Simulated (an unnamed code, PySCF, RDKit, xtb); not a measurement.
# C2H5ClSn: from the formula to a structure, part 2 of 2

Task: start from the formula C2H5ClSn, draw up candidate structures, narrow them down in stages, and characterise the one that lies lowest at 298.15 K.

xtb, the unnamed code and PySCF; isolated molecules.

### Step 12. c107b at CCSD(T)/def2-SVP

input.yaml

```yaml
crystal:
  periodic: [false, false, false]
  atoms:
    - {symbol: C, position_ang: [-0.672205, 0.739970, -2.121556]}
    - {symbol: C, position_ang: [-0.047171, 0.072627, -0.896508]}
    - {symbol: Cl, position_ang: [0.381563, -0.996966, 2.282259]}
    - {symbol: Sn, position_ang: [-1.204913, 0.300860, 0.993586]}
    - {symbol: H, position_ang: [-1.672605, 0.332544, -2.348074]}
    - {symbol: H, position_ang: [-0.060102, 0.602689, -3.030043]}
    - {symbol: H, position_ang: [-0.794059, 1.828044, -1.982112]}
    - {symbol: H, position_ang: [0.961968, 0.467277, -0.679325]}
    - {symbol: H, position_ang: [0.087209, -1.014742, -1.039017]}
basis:
  gaussian:
    orbitals: def2-SVP
correlation:
  method: ccsd_t
  frozen_orbitals: {H: 0, Sn: 4, Cl: 5, C: 1}
```

On the command line:

```bash
$ dft run input.yaml --threads 2 --pin off --max-ram 4350MiB --events-out events.jsonl --progress --plain --runs-dir runs
```

The program printed (excerpt; [...] marks lines left out):

```text
Warning: RAYON_NUM_THREADS=2 ignored (pool sized by the plan → 2); use --threads N
Functional definition: HF
  name "HF"
[...]
1056 factors; integrals over basis functions are off by at most 1.2e-3 eV
[...]
mean field -20444.83458343 eV, -751.3338129345 hartree, gradient 3.7e-6 eV, S^2 0.000000; 0 other end points of the search recorded, 0 dependent functions left out
11 core orbitals not correlated: weight in the atoms' cores, before any rotation towards them, 1.000 or more for the frozen orbitals, at most 0.000 for the correlated occupied ones
reference -20444.83458343 eV, -751.3338129345 hartree; 17, 17 occupied and 69, 69 virtual orbitals, 1056 factors
second order -13.89577562 eV of doubles, -0.00000000 eV of singles
cycle   1  -14.82667154 eV  change   -9.3e-1 eV  update   9.2e-2
[...]
cycle   9  -15.31120584 eV  change   -2.8e-6 eV  update   2.9e-5
perturbative correction -0.44826080 eV, -0.0164732805 hartree
Total energy: -20460.59405007 eV, -751.9129626514 hartree
```

It took 6.3 s on 2 threads of Arm Neoverse V2, shared host.

### Step 13. The ranking

Energies in kcal/mol from c815a; G adds the thermal terms to the CCSD(T)/def2-SVP + MP2/def2-TZVPP - MP2/def2-SVP energy. The columns left of the relaxed level are at the tight-binding geometries.

| label | SMILES | spin | r2SCAN-D4/def2-SVP | B3LYP-D3(BJ)/def2-SVP | HF/def2-SVP | MP2/def2-SVP | CCSD(T)/def2-SVP + MP2/def2-TZVPP - MP2/def2-SVP | G | share at equilibrium | T1 |
| --- | --- | --- | --- | --- | --- | --- | --- | --- | --- | --- |
| c815a | C[CH2][Sn][Cl] | singlet | 0.0 | 0.0 | 0.0 | 0.0 | 0.0 | 0.0 | 67.5 % | 0.011 |
| c107b | C[CH2][Sn][Cl] | singlet | 0.4 | 0.7 | -0.2 | 0.5 | 0.0 | 0.4 | 32.5 % | 0.011 |
| c815at | C[CH2][Sn][Cl] | triplet | 37.9 | 38.6 | 24.5 | 41.5 | 41.3 | 40.0 | < 0.1 % | 0.017 |

Lowest found: c815a, `C[CH2][Sn][Cl]`, a singlet of point group C1. Bond lengths: C1–C2 1.527 Å, C2–Sn4 2.232 Å, Cl3–Sn4 2.425 Å, C1–H5 1.104 Å, C1–H6 1.100 Å, C1–H7 1.103 Å, C2–H8 1.106 Å, C2–H9 1.109 Å. Some angles: C1–C2–Sn4 118.1°, C2–Sn4–Cl3 95.7°, C1–C2–H8 112.0°, C1–C2–H9 110.9°, Sn4–C2–H8 106.1°, Sn4–C2–H9 103.3°, C2–C1–H5 111.8°, C2–C1–H6 111.3°, C2–C1–H7 111.6°, H8–C2–H9 105.4°.

```xyz
9

C    -0.8019   -0.1335   -1.0811
C    -0.2425   -0.1959    0.3388
Cl    1.2815    2.6306   -0.9338
Sn    1.6158    0.9555    0.7870
H    -1.7667   -0.6636   -1.1660
H    -0.9553    0.9071   -1.4044
H    -0.1128   -0.5933   -1.8086
H    -0.0443   -1.2353    0.6597
H    -0.9731    0.2047    1.0706
```

### Step 14. Density, orbitals and dipole (PBE0/def2-TZVPD)

input.yaml

```yaml
crystal:
  periodic: [false, false, false]
  atoms:
    - {symbol: C, position_ang: [-0.801943, -0.133463, -1.081086]}
    - {symbol: C, position_ang: [-0.242481, -0.195949, 0.338843]}
    - {symbol: Cl, position_ang: [1.281464, 2.630589, -0.933831]}
    - {symbol: Sn, position_ang: [1.615842, 0.955498, 0.786968]}
    - {symbol: H, position_ang: [-1.766707, -0.663592, -1.166010]}
    - {symbol: H, position_ang: [-0.955330, 0.907071, -1.404406]}
    - {symbol: H, position_ang: [-0.112832, -0.593337, -1.808550]}
    - {symbol: H, position_ang: [-0.044344, -1.235284, 0.659722]}
    - {symbol: H, position_ang: [-0.973094, 0.204686, 1.070618]}
basis:
  gaussian: {orbitals: def2-TZVPD}
hamiltonian: {xc: {name: PBE0}}
output: {forces: true, orbitals: {seedname: orbitals}}
```

On the command line:

```bash
$ dft run input.yaml --threads 2 --pin off --max-ram 4350MiB --events-out events.jsonl --progress --plain --runs-dir runs
```

The program printed (excerpt; [...] marks lines left out):

```text
Warning: RAYON_NUM_THREADS=2 ignored (pool sized by the plan → 2); use --threads N
Functional definition: PBE0
  name "PBE0"
[...]
1399 factors; their error is unknown
[...]
mean field -20505.58989332 eV, -753.5665293914 hartree, gradient 1.5e-5 eV, S^2 0.000000; 0 other end points of the search recorded, 0 dependent functions left out
[...]
reference -20505.58993819 eV, -753.5665310403 hartree; 28, 28 occupied and 193, 193 virtual orbitals, 1399 factors
[...]
Atom 4 at    -1.766707    -0.663592    -1.166010 Å, force     0.263806     0.144732     0.042709 eV/Å
Atom 5 at    -0.955330     0.907071    -1.404406 Å, force     0.017642    -0.290872     0.089051 eV/Å
Atom 6 at    -0.112832    -0.593337    -1.808550 Å, force    -0.189798     0.119291     0.207235 eV/Å
Atom 7 at    -0.044344    -1.235284     0.659722 Å, force    -0.048392     0.272429    -0.095268 eV/Å
Atom 8 at    -0.973094     0.204686     1.070618 Å, force     0.179114    -0.097688    -0.195192 eV/Å
Dipole moment:     0.005550    -0.486502     0.425186 e Å
```

Run time: 6.6 s. Hardware: 2 threads of Arm Neoverse V2, shared host; peak memory 0.62 GiB.

### Step 15. Frequencies after a tight-binding relaxation (GFN2-xTB)

start.xyz

```xyz
9
c815a
C     -0.801943    -0.133463    -1.081086
C     -0.242481    -0.195949     0.338843
Cl     1.281464     2.630589    -0.933831
Sn     1.615842     0.955498     0.786968
H     -1.766707    -0.663592    -1.166010
H     -0.955330     0.907071    -1.404406
H     -0.112832    -0.593337    -1.808550
H     -0.044344    -1.235284     0.659722
H     -0.973094     0.204686     1.070618
```

On the command line:

```bash
$ xtb start.xyz --gfn 2 --ohess tight
```

The program printed (excerpt; [...] marks lines left out):

```text
[...]
         ::                     SUMMARY                     ::
         :::::::::::::::::::::::::::::::::::::::::::::::::::::
         :: total energy             -13.539840416541 Eh    ::
         :: gradient norm              0.000124650163 Eh/a0 ::
         :: HOMO-LUMO gap              2.618000592971 eV    ::
         ::.................................................::
         :: SCC energy               -13.638521667216 Eh    ::
         :: -> isotropic ES            0.002575010112 Eh    ::
         :: -> anisotropic ES          0.006120218156 Eh    ::
         :: -> anisotropic XC          0.002089971966 Eh    ::
         :: -> dispersion             -0.005927209512 Eh    ::
         :: repulsion energy           0.098681250674 Eh    ::
         :: add. restraining           0.000000000000 Eh    ::
         :: total charge              -0.000000000000 e     ::
         :::::::::::::::::::::::::::::::::::::::::::::::::::::
[...]
          | TOTAL ENERGY              -13.539840416550 Eh   |
          | TOTAL ENTHALPY            -13.468945119283 Eh   |
          | TOTAL FREE ENERGY         -13.509422984064 Eh   |
          | GRADIENT NORM               0.000124666860 Eh/α |
[...]
```

### Step 16. Electronic excitations (TD-B3LYP/def2-SVPD)

An in-house driver calls PySCF's response routines at TD-B3LYP/def2-SVPD; it has no typed input.

The program printed:

```text
coarse grid: 37064 points
cycle   1  E = -750.2972072102  dE = -1.972e+01  |g| = 3.175e+00  |ddm| = 1.138e+01
cycle   2  E = -682.5494150147  dE =  6.775e+01  |g| = 9.123e+00  |ddm| = 4.805e+01
cycle   3  E = -753.4893711739  dE = -7.094e+01  |g| = 8.556e-01  |ddm| = 4.723e+01
cycle   4  E = -752.9943824286  dE =  4.950e-01  |g| = 1.363e+00  |ddm| = 2.658e+00
cycle   5  E = -753.6189547970  dE = -6.246e-01  |g| = 3.395e-01  |ddm| = 1.598e+00
cycle   6  E = -753.6461731045  dE = -2.722e-02  |g| = 2.465e-01  |ddm| = 7.514e-01
cycle   7  E = -753.6619354410  dE = -1.576e-02  |g| = 9.641e-02  |ddm| = 3.666e-01
cycle   8  E = -753.6645244484  dE = -2.589e-03  |g| = 2.627e-02  |ddm| = 1.746e-01
cycle   9  E = -753.6647227650  dE = -1.983e-04  |g| = 4.724e-03  |ddm| = 3.966e-02
cycle  10  E = -753.6647296270  dE = -6.862e-06  |g| = 9.925e-04  |ddm| = 1.071e-02
final grid: 75072 points
cycle  11  E = -753.6647846944  dE = -4.841e-09  |g| = 1.330e-03  |ddm| = 8.505e-03
cycle  12  E = -753.6647841136  dE =  5.808e-07  |g| = 1.913e-03  |ddm| = 4.181e-03
cycle  13  E = -753.6647852452  dE = -1.132e-06  |g| = 1.739e-04  |ddm| = 2.545e-03
cycle  14  E = -753.6647852536  dE = -8.428e-09  |g| = 2.757e-05  |ddm| = 2.487e-04
cycle  15  E = -753.6647852538  dE = -1.952e-10  |g| = 8.101e-06  |ddm| = 4.103e-05
converged SCF energy = -753.6647852538

Static polarisability (au): isotropic 85.931, principal 65.871 93.223 98.699

Singlet excitations
state   eV       nm        f      main configurations
  1   2.3870    519.4   0.01185   H->L 0.99
  2   4.2194    293.8   0.00122   H-1->L 0.99
  3   4.4888    276.2   0.03009   H->L+1 0.89, H-2->L 0.10
  4   4.6381    267.3   0.01288   H-3->L 0.93
  5   4.7598    260.5   0.05465   H-2->L 0.80, H->L+1 0.09
  6   5.6157    220.8   0.00116   H-4->L 0.92
  7   5.7498    215.6   0.01682   H->L+2 0.73, H->L+3 0.21
  8   6.1674    201.0   0.30314   H->L+3 0.60, H->L+2 0.13, H-1->L+1 0.13

Triplet excitations (Tamm-Dancoff, eV): 1.7530 3.9272 4.0580
```

The roots found:

| excited state | energy (eV) | strength |
| --- | --- | --- |
| 1 | 2.387 | 0.0118 |
| 2 | 4.219 | 0.0012 |
| 3 | 4.489 | 0.0301 |
| 4 | 4.638 | 0.0129 |
| 5 | 4.760 | 0.0546 |
| 6 | 5.616 | 0.0012 |
| 7 | 5.750 | 0.0168 |
| 8 | 6.167 | 0.3031 |

### Step 17. The cation at the same geometry (PBE0/def2-TZVPD)

Changes to input.yaml since step 14:

```diff
@@ -14,3 +14,4 @@
   gaussian: {orbitals: def2-TZVPD}
-hamiltonian: {xc: {name: PBE0}}
-output: {forces: true, orbitals: {seedname: orbitals}}
+hamiltonian: {xc: pbe0}
+magnetization: {spin_polarized: true, initial_magnetization: 1}
+total_charge: 1
```

On the command line:

```bash
$ dft run input.yaml --threads 2 --pin off --max-ram 4350MiB --events-out events.jsonl --progress --plain --runs-dir runs
```

The program printed (excerpt; [...] marks lines left out):

```text
Warning: RAYON_NUM_THREADS=2 ignored (pool sized by the plan → 2); use --threads N
Functional definition: PBE0
  name "PBE0"
[...]
1399 factors; their error is unknown
[...]
mean field -20497.21014424 eV, -753.2585792929 hartree, gradient 7.0e-5 eV, S^2 0.759768; 0 other end points of the search recorded, 0 dependent functions left out
reference -20497.21018896 eV, -753.2585809363 hartree; 28, 27 occupied and 193, 194 virtual orbitals, 1399 factors
Total energy: -20497.21018896 eV, -753.2585809363 hartree
```

Run time: 8.7 s. Hardware: 2 threads of Arm Neoverse V2, shared host; peak memory 0.77 GiB.

Difference from the parent: 8.38 eV.

### Step 18. The anion at the same geometry (PBE0/def2-TZVPD)

input.yaml

```yaml
crystal:
  periodic: [false, false, false]
  atoms:
    - symbol: C
      position_ang: [-0.801943, -0.133463, -1.081086]
    - symbol: C
      position_ang: [-0.242481, -0.195949, 0.338843]
    - symbol: Cl
      position_ang: [1.281464, 2.630589, -0.933831]
    - symbol: Sn
      position_ang: [1.615842, 0.955498, 0.786968]
    - symbol: H
      position_ang: [-1.766707, -0.663592, -1.166010]
    - symbol: H
      position_ang: [-0.955330, 0.907071, -1.404406]
    - symbol: H
      position_ang: [-0.112832, -0.593337, -1.808550]
    - symbol: H
      position_ang: [-0.044344, -1.235284, 0.659722]
    - symbol: H
      position_ang: [-0.973094, 0.204686, 1.070618]
basis:
  gaussian:
    orbitals: def2-TZVPD
total_charge: -1
magnetization:
  spin_polarized: true
  initial_magnetization: 1
hamiltonian:
  xc: pbe0
scf:
  lower_state_search: "off"
```

On the command line:

```bash
$ dft run input.yaml --threads 2 --pin off --max-ram 4350MiB --events-out events.jsonl --progress --plain --runs-dir runs
```

The program printed (excerpt; [...] marks lines left out):

```text
Warning: RAYON_NUM_THREADS=2 ignored (pool sized by the plan → 2); use --threads N
Functional definition: PBE0
  name "PBE0"
[...]
1399 factors; their error is unknown
[...]
mean field -20506.72279635 eV, -753.6081628100 hartree, gradient 9.3e-6 eV, S^2 0.755270; 0 other end points of the search recorded, 0 dependent functions left out
reference -20506.72283759 eV, -753.6081643254 hartree; 29, 28 occupied and 192, 193 virtual orbitals, 1399 factors
Total energy: -20506.72283759 eV, -753.6081643254 hartree
Checks for a lower state left out: stability, starts, cluster_reference, orbital_swaps, neighbouring_geometries, increment
```

It took 6 s on 2 threads of Arm Neoverse V2, shared host; peak memory 0.7 GiB.

Parent less the species with the added electron: 1.13 eV.

### Step 19. The triplet at the same geometry (PBE0/def2-TZVPD)

input.yaml

```yaml
crystal:
  periodic: [false, false, false]
  atoms:
    - {symbol: C, position_ang: [-0.801943, -0.133463, -1.081086]}
    - {symbol: C, position_ang: [-0.242481, -0.195949, 0.338843]}
    - {symbol: Cl, position_ang: [1.281464, 2.630589, -0.933831]}
    - {symbol: Sn, position_ang: [1.615842, 0.955498, 0.786968]}
    - {symbol: H, position_ang: [-1.766707, -0.663592, -1.166010]}
    - {symbol: H, position_ang: [-0.955330, 0.907071, -1.404406]}
    - {symbol: H, position_ang: [-0.112832, -0.593337, -1.808550]}
    - {symbol: H, position_ang: [-0.044344, -1.235284, 0.659722]}
    - {symbol: H, position_ang: [-0.973094, 0.204686, 1.070618]}
basis:
  gaussian:
    orbitals: def2-TZVPD
magnetization:
  spin_polarized: true
  initial_magnetization: 2
hamiltonian:
  xc: pbe0
```

On the command line:

```bash
$ dft run input.yaml --threads 2 --pin off --max-ram 4350MiB --events-out events.jsonl --progress --plain --runs-dir runs
```

The program printed (excerpt; [...] marks lines left out):

```text
Warning: RAYON_NUM_THREADS=2 ignored (pool sized by the plan → 2); use --threads N
Functional definition: PBE0
  name "PBE0"
[...]
1399 factors; their error is unknown
[...]
mean field -20503.81209566 eV, -753.5011965325 hartree, gradient 4.1e-5 eV, S^2 2.007672; 0 other end points of the search recorded, 0 dependent functions left out
reference -20503.81214124 eV, -753.5011982074 hartree; 29, 27 occupied and 192, 194 virtual orbitals, 1399 factors
Total energy: -20503.81214124 eV, -753.5011982074 hartree
```

Run time: 9 s. Hardware: 2 threads of Arm Neoverse V2, shared host; peak memory 0.78 GiB.

It lies 1.78 eV above the singlet.

### Step 20. Summary of results

The summary covers parts 1 to 2.

| quantity | value |
| --- | --- |
| lowest structure found | C[CH2][Sn][Cl], singlet, C1 |
| next finalist | C[CH2][Sn][Cl], singlet, 0.4 kcal/mol higher in G |
| share at equilibrium, among the finalists | 67.5 % |
| funnel | 81 starts, 61 minima at GFN2-xTB, 7 screening runs, 1 rescued, 3 relaxed, 3 ranked |
| harmonic wavenumbers, lowest and highest (B3LYP-D3(BJ)/def2-SVP) | 18 and 3120 cm⁻¹ |
| rotational constants, same geometry | 0.09477, 0.08683, 0.04658 cm⁻¹ |
| dipole moment (PBE0/def2-TZVPD) | 3.10 D |
| HOMO energy (PBE0/def2-TZVPD) | -6.52 eV |
| LUMO energy (PBE0/def2-TZVPD) | -2.80 eV |
| HOMO–LUMO gap (PBE0/def2-TZVPD) | 3.71 eV |
| lowest excitation (TD-B3LYP/def2-SVPD) | 2.39 eV (f = 0.012) |
| strongest of the states computed, same level | 6.17 eV (f = 0.303) |
| lowest triplet excitation, same level, Tamm-Dancoff | 1.75 eV |
| vertical ionisation energy | 8.38 eV |
| vertical electron affinity | 1.13 eV |
| vertical triplet less singlet | +1.78 eV |

**Reading.** The search ends on `C[CH2][Sn][Cl]`. The next finalist is drawn with the same bonds. At 0.4 kcal/mol the two aren't resolved. r2SCAN-D4/def2-SVP, B3LYP-D3(BJ)/def2-SVP, HF/def2-SVP and MP2/def2-SVP already put its bonding pattern lowest among the structures in one piece. Spin-orbit coupling, which matters for elements this heavy, is left out. One minimum inside the window was never screened. Lowest found is not proven lowest: the search is finite, and each finalist counts with one conformer. Patterns outside the rules of the enumeration were met only by chance.
